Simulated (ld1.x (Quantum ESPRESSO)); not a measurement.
# Pseudopotential generation for Ta: PAW, PBE

Task: generate the file, and judge it by its errors in other configurations, its logarithmic derivatives, its ghosts and its cutoff.

Method: ld1.x (Quantum ESPRESSO) 7.5, PBE, scalar-relativistic.

## 1. The atom and the settings

Typed settings, in words:

```
element                 : tantalum (Ta, Z = 73)
type                    : PAW
frozen core             : [Xe] 4f14
valence charge          : 5
reference configuration : 5d3 6s1 6p0 (charge +1)
partial waves           : 6s (bound): rcut 2.30, rcutus 2.75 bohr; 6s channel at -0.25 Ry: rcut 2.30, rcutus 2.75 bohr; 6p (bound, empty): rcut 2.80, rcutus 3.65 bohr; 6p channel at 0.2 Ry: rcut 2.80, rcutus 3.65 bohr; 5d (bound): rcut 2.00, rcutus 2.40 bohr; 5d channel at -0.45 Ry: rcut 2.00, rcutus 2.40 bohr
local potential         : all-electron potential smoothed inside 3.92 bohr (lloc = -1)
core correction         : Bessel-smoothed model core, default radius (core density twice the valence density)
augmentation charge     : BG, radius 2.25 bohr
```

The outer shells as boxes (Hund's rule for the drawing; the calculation is spin-unpolarised):

```
[Xe] core
4f [↑↓][↑↓][↑↓][↑↓][↑↓][↑↓][↑↓]
5d [↑ ][↑ ][↑ ][  ][  ]
6s [↑ ]
6p [  ][  ][  ]
```

An earlier all-electron run gives the scale for the radii.

All-electron outer shells of the reference configuration (PBE, scalar-relativistic, ld1.x):

```
shell  level (eV)  outermost node (bohr)  outermost maximum (bohr)
   5p      -46.62                   0.58                      1.13
   4f      -31.91                      –                      0.44
   6s      -11.62                   1.32                      2.68
   5d      -10.49                   0.65                      1.56
   6p       -6.61                   1.58                      3.48
```

## 2. The generation run

Ta.in reads:

```
 &input
   title='Ta', zed=73., rel=1, dft='PBE', iswitch=3,
   config='[Xe] 4f14 5d3 6s1 6p0',
   nld=3, rlderiv=4.25, eminld=-3.0, emaxld=5.0, deld=0.02
 /
 &inputp
   pseudotype=3, lpaw=.true., tm=.true., lloc=-1, rcloc=3.92,
   nlcc=.true., new_core_ps=.true.,
   which_augfun='BG', rmatch_augfun=2.25,
   file_pseudopw='Ta.UPF', file_wfcaegen='ae.wfc', file_wfcncgen='nc.wfc', file_beta='beta', file_chi='chi', file_wfcusgen='us.wfc'
 /
6
6S  1  0   1.00   0.00  2.30  2.75  0.0
6S  1  0   0.00  -0.25  2.30  2.75  0.0
6P  2  1   0.00   0.00  2.80  3.65  0.0
6P  2  1   0.00   0.20  2.80  3.65  0.0
5D  3  2   3.00   0.00  2.00  2.40  0.0
5D  3  2   0.00  -0.45  2.00  2.40  0.0
 &test
   configts(1)='5d3 6s1 6p0'
 /
```

Started as:

```console
$ ld1.x < Ta.in > Ta.out
```

The output, Ta.out (without the banner and most projector matrices):

```text
     Program LD1 v.7.5
     --------------------------- All-electron run ----------------------------

     Ta
     scalar relativistic calculation

     atomic number is 73.00
     dft =PBE   lsd =0 sic =0 latt =0  beta=0.20 tr2=1.0E-14
     Exchange-correlation= PBE
                           (   1   4   3   4   0   0   0)
     mesh =1273 r(mesh) = 100.43799 a.u. xmin = -7.00 dx = 0.01250
     1 Ry =  13.60569312 eV, c = 137.03599908

     n l     nl                  e(Ry)          e(Ha)          e(eV)
     1 0     1S 1( 2.00)     -4952.2937     -2476.1468    -67379.3878
     2 0     2S 1( 2.00)      -851.2847      -425.6424    -11582.3185
     2 1     2P 1( 6.00)      -746.0064      -373.0032    -10149.9341
     3 0     3S 1( 2.00)      -195.4238       -97.7119     -2658.8758
     3 1     3P 1( 6.00)      -164.1162       -82.0581     -2232.9141
     4 0     4S 1( 2.00)       -40.2658       -20.1329      -547.8445
     4 1     4P 1( 6.00)       -29.9979       -14.9989      -408.1416
     3 2     3D 1(10.00)      -127.6105       -63.8052     -1736.2291
     5 0     5S 1( 2.00)        -5.8950        -2.9475       -80.2054
     5 1     5P 1( 6.00)        -3.4266        -1.7133       -46.6216
     4 2     4D 1(10.00)       -16.8605        -8.4303      -229.3988
     4 3     4F 1(14.00)        -2.3451        -1.1725       -31.9067
     5 2     5D 1( 3.00)        -0.7707        -0.3854       -10.4860
     6 0     6S 1( 1.00)        -0.8540        -0.4270       -11.6196
     6 1     6P 1( 0.00)        -0.4860        -0.2430        -6.6128

     final scf error:  6.5E-15 reached in  23 iterations

     Etot =  -31208.505287 Ry,  -15604.252643 Ha, -424613.345757 eV

     Ekin =   34295.619476 Ry,   17147.809738 Ha,  466615.674054 eV
     Encl =  -77044.637138 Ry,  -38522.318569 Ha,-1048245.689675 eV
     Eh   =   12170.344762 Ry,    6085.172381 Ha,  165585.976030 eV
     Exc  =    -629.832386 Ry,    -314.916193 Ha,   -8569.306166 eV

     normalization and overlap integrals

     s(1S/1S) =  1.000000  <r> =   0.0187  <r2> =    0.0005  r(max) =   0.0116
     s(2S/2S) =  1.000000  <r> =   0.0789  <r2> =    0.0074  r(max) =   0.0670
     s(2P/2P) =  1.000000  <r> =   0.0706  <r2> =    0.0061  r(max) =   0.0549
     s(3S/3S) =  1.000000  <r> =   0.2048  <r2> =    0.0479  r(max) =   0.1891
     s(3P/3P) =  1.000000  <r> =   0.2049  <r2> =    0.0487  r(max) =   0.1868
     s(4S/4S) =  1.000000  <r> =   0.4587  <r2> =    0.2376  r(max) =   0.4315
     s(4P/4P) =  1.000000  <r> =   0.4877  <r2> =    0.2706  r(max) =   0.4480
     s(3D/3D) =  1.000000  <r> =   0.1856  <r2> =    0.0404  r(max) =   0.1529
     s(5S/5S) =  1.000000  <r> =   1.1004  <r2> =    1.3617  r(max) =   0.9847
     s(5P/5P) =  1.000000  <r> =   1.2936  <r2> =    1.9006  r(max) =   1.1298
     s(4D/4D) =  1.000000  <r> =   0.5231  <r2> =    0.3173  r(max) =   0.4593
     s(4F/4F) =  1.000000  <r> =   0.6394  <r2> =    0.5209  r(max) =   0.4424
     s(5D/5D) =  1.000000  <r> =   2.1036  <r2> =    5.3109  r(max) =   1.5637
     s(6S/6S) =  1.000000  <r> =   3.0719  <r2> =   10.6446  r(max) =   2.6766
     s(6P/6P) =  1.000000  <r> =   4.0570  <r2> =   18.6351  r(max) =   3.4800

     ------------------------ End of All-electron run ------------------------

     --------------------- Generating PAW atomic setup --------------------

      Generating local potential from pseudized AE potential:
      Matching radius rcloc =   3.9200

      Local pseudo, rcloc= 3.894 Estimated cut-off energy=     4.14 Ry

      Computing core charge for nlcc:

       r > 1.75 : true rho core
      Core charge pseudized with two Bessel functions
      Integrated core pseudo-charge :  13.84
      Wfc-us  6S rcutus= 2.744  Estimated cut-off energy=     5.97 Ry
      Wfc-us  6S rcutus= 2.744  Estimated cut-off energy=     6.94 Ry
      Wfc-us  6P rcutus= 3.613  Estimated cut-off energy=     5.79 Ry
      Wfc-us  6P rcutus= 3.613  Estimated cut-off energy=     7.37 Ry
      Wfc-us  5D rcutus= 2.422  Estimated cut-off energy=    19.70 Ry
      Wfc-us  5D rcutus= 2.422  Estimated cut-off energy=    21.26 Ry

     Required augmentation: BG   radius:    2.250000
     Message from routine us2paw:
     WARNING: using Bloechl style augmentation functions is not a good idea, as analytical overlap are not implemented in pwscf: use BESSEL or GAUSS instead.
     Message from routine us2paw:
     WARNING: using Bloechl style augmentation functions is not a good idea, as analytical overlap are not implemented in pwscf: use BESSEL or GAUSS instead.
     Message from routine us2paw:
     WARNING: using Bloechl style augmentation functions is not a good idea, as analytical overlap are not implemented in pwscf: use BESSEL or GAUSS instead.
     Message from routine us2paw:
     WARNING: using Bloechl style augmentation functions is not a good idea, as analytical overlap are not implemented in pwscf: use BESSEL or GAUSS instead.
     [... 1 repeated line left out ...]
     WARNING: using Bloechl style augmentation functions is not a good idea, as analytical overlap are not implemented in pwscf: use BESSEL or GAUSS instead.
     [... 1 repeated line left out ...]
     WARNING: using Bloechl style augmentation functions is not a good idea, as analytical overlap are not implemented in pwscf: use BESSEL or GAUSS instead.
     [... 1 repeated line left out ...]
     WARNING: using Bloechl style augmentation functions is not a good idea, as analytical overlap are not implemented in pwscf: use BESSEL or GAUSS instead.
     [... 1 repeated line left out ...]
     WARNING: using Bloechl style augmentation functions is not a good idea, as analytical overlap are not implemented in pwscf: use BESSEL or GAUSS instead.
     [... 1 repeated line left out ...]
     WARNING: using Bloechl style augmentation functions is not a good idea, as analytical overlap are not implemented in pwscf: use BESSEL or GAUSS instead.
     [... 1 repeated line left out ...]
     WARNING: using Bloechl style augmentation functions is not a good idea, as analytical overlap are not implemented in pwscf: use BESSEL or GAUSS instead.
     [... 1 repeated line left out ...]
     WARNING: using Bloechl style augmentation functions is not a good idea, as analytical overlap are not implemented in pwscf: use BESSEL or GAUSS instead.
     [... 1 repeated line left out ...]
     WARNING: using Bloechl style augmentation functions is not a good idea, as analytical overlap are not implemented in pwscf: use BESSEL or GAUSS instead.
     [... 1 repeated line left out ...]
     WARNING: using Bloechl style augmentation functions is not a good idea, as analytical overlap are not implemented in pwscf: use BESSEL or GAUSS instead.
     [... 1 repeated line left out ...]
     WARNING: using Bloechl style augmentation functions is not a good idea, as analytical overlap are not implemented in pwscf: use BESSEL or GAUSS instead.
     [... 1 repeated line left out ...]
     WARNING: using Bloechl style augmentation functions is not a good idea, as analytical overlap are not implemented in pwscf: use BESSEL or GAUSS instead.
     [... 1 repeated line left out ...]
     WARNING: using Bloechl style augmentation functions is not a good idea, as analytical overlap are not implemented in pwscf: use BESSEL or GAUSS instead.
     [... 1 repeated line left out ...]
     WARNING: using Bloechl style augmentation functions is not a good idea, as analytical overlap are not implemented in pwscf: use BESSEL or GAUSS instead.
     [... 1 repeated line left out ...]
     WARNING: using Bloechl style augmentation functions is not a good idea, as analytical overlap are not implemented in pwscf: use BESSEL or GAUSS instead.
     [... 1 repeated line left out ...]
     WARNING: using Bloechl style augmentation functions is not a good idea, as analytical overlap are not implemented in pwscf: use BESSEL or GAUSS instead.
     [... 1 repeated line left out ...]
     WARNING: using Bloechl style augmentation functions is not a good idea, as analytical overlap are not implemented in pwscf: use BESSEL or GAUSS instead.
     [... 1 repeated line left out ...]
     WARNING: using Bloechl style augmentation functions is not a good idea, as analytical overlap are not implemented in pwscf: use BESSEL or GAUSS instead.
     [... 1 repeated line left out ...]
     WARNING: using Bloechl style augmentation functions is not a good idea, as analytical overlap are not implemented in pwscf: use BESSEL or GAUSS instead.
     [... 1 repeated line left out ...]
     WARNING: using Bloechl style augmentation functions is not a good idea, as analytical overlap are not implemented in pwscf: use BESSEL or GAUSS instead.
     [... 1 repeated line left out ...]
     WARNING: using Bloechl style augmentation functions is not a good idea, as analytical overlap are not implemented in pwscf: use BESSEL or GAUSS instead.
     [... 1 repeated line left out ...]
     WARNING: using Bloechl style augmentation functions is not a good idea, as analytical overlap are not implemented in pwscf: use BESSEL or GAUSS instead.
     [... 1 repeated line left out ...]
     WARNING: using Bloechl style augmentation functions is not a good idea, as analytical overlap are not implemented in pwscf: use BESSEL or GAUSS instead.
     Gaussians generated with zeta:     6.111883

     Estimated PAW energy = -634.822414 Ryd

     The PAW screened D coefficients
    -1.26709    -1.08101     0.00000     0.00000     0.00000     0.00000
    -1.08101    -0.93542     0.00000     0.00000     0.00000     0.00000
     0.00000     0.00000    -0.40687    -0.45145     0.00000     0.00000
     0.00000     0.00000    -0.45145    -0.49993     0.00000     0.00000
     0.00000     0.00000     0.00000     0.00000    -4.05871    -2.45123
     0.00000     0.00000     0.00000     0.00000    -2.45123    -1.49725

     The PAW descreened D coefficients (US)
    -0.08372    -0.01385     0.00000     0.00000     0.00000     0.00000
    -0.01385     0.02572     0.00000     0.00000     0.00000     0.00000
     0.00000     0.00000     0.52405     0.50543     0.00000     0.00000
     0.00000     0.00000     0.50543     0.48912     0.00000     0.00000
     0.00000     0.00000     0.00000     0.00000    -5.18238    -3.20463
     0.00000     0.00000     0.00000     0.00000    -3.20463    -2.00097

     ------------------- End of pseudopotential generation -------------------

     [... the all-electron block is printed once more ...]


     Computing logarithmic derivative in   4.22412
     Computing logarithmic derivative in   4.22412
     Computing the partial wave expansion
     R is outside the sphere for l=    0 j= 0.00
     R is outside the sphere for l=    0 j= 0.00
     R is outside the sphere for l=    1 j= 0.00
     R is outside the sphere for l=    1 j= 0.00
     R is outside the sphere for l=    2 j= 0.00
     R is outside the sphere for l=    2 j= 0.00

     ---------------------- Testing the pseudopotential ----------------------

     Ta
     scalar relativistic calculation

     atomic number is 73.00   valence charge is  5.00
     dft = SLA  PW   PBX  PBC   lsd =0 sic =0 latt =0  beta=0.20 tr2=1.0E-14
     mesh =1273 r(mesh) = 100.43799 xmin = -7.00 dx = 0.01250

     n l     nl             e AE (Ry)        e PS (Ry)    De AE-PS (Ry)
     3 2     5D   1( 3.00)       -0.77071       -0.77071        0.00000
     1 0     6S   1( 1.00)       -0.85403       -0.85403        0.00000
     2 1     6P   1( 0.00)       -0.48603       -0.48603        0.00000

     eps = 9.0E-17  iter =  3

     Etot =  -31208.505287 Ry,  -15604.252643 Ha, -424613.345757 eV
     Etotps =  -634.822414 Ry,    -317.411207 Ha,   -8637.198958 eV

     Ekin =      29.339696 Ry,      14.669848 Ha,     399.186899 eV
     Encl =     -40.534172 Ry,     -20.267086 Ha,    -551.495508 eV
     Ehrt =       6.204448 Ry,       3.102224 Ha,      84.415810 eV
     Ecxc =    -629.832386 Ry,    -314.916193 Ha,   -8569.306160 eV
     (Ecc =     -21.283804 Ry,     -10.641902 Ha,    -289.580911 eV)

     ---------------------- End of pseudopotential test ----------------------
```

Wall time 1.9 s (1 thread of Neoverse-V2, shared host). This counts the later configuration tests of the new file too.

Partial waves on a coarse radial grid (AE all-electron, PS pseudo):

| r (bohr) | 5d AE | 5d PS |
| --- | --- | --- |
| 0.182 | 0.0991 | 0.0036 |
| 0.365 | -0.3052 | 0.0277 |
| 0.548 | -0.1716 | 0.0861 |
| 0.730 | 0.1409 | 0.1810 |
| 0.912 | 0.4082 | 0.3033 |
| 1.095 | 0.5868 | 0.4356 |
| 1.277 | 0.6856 | 0.5548 |
| 1.460 | 0.7273 | 0.6436 |
| 1.642 | 0.7307 | 0.6912 |
| 1.825 | 0.7101 | 0.6985 |
| 2.007 | 0.6757 | 0.6750 |
| 2.190 | 0.6334 | 0.6340 |
| 2.372 | 0.5878 | 0.5878 |
| 2.555 | 0.5410 | 0.5410 |
| 2.738 | 0.4948 | 0.4948 |
| 2.920 | 0.4503 | 0.4503 |
| 3.102 | 0.4080 | 0.4080 |
| 3.285 | 0.3680 | 0.3680 |
| 3.468 | 0.3307 | 0.3307 |
| 3.650 | 0.2965 | 0.2965 |
| 3.832 | 0.2651 | 0.2651 |
| 4.015 | 0.2364 | 0.2364 |
| 4.198 | 0.2103 | 0.2103 |
| 4.380 | 0.1869 | 0.1869 |
| 4.562 | 0.1659 | 0.1659 |
| 4.745 | 0.1469 | 0.1469 |

(Continued in part 2 of 2.)
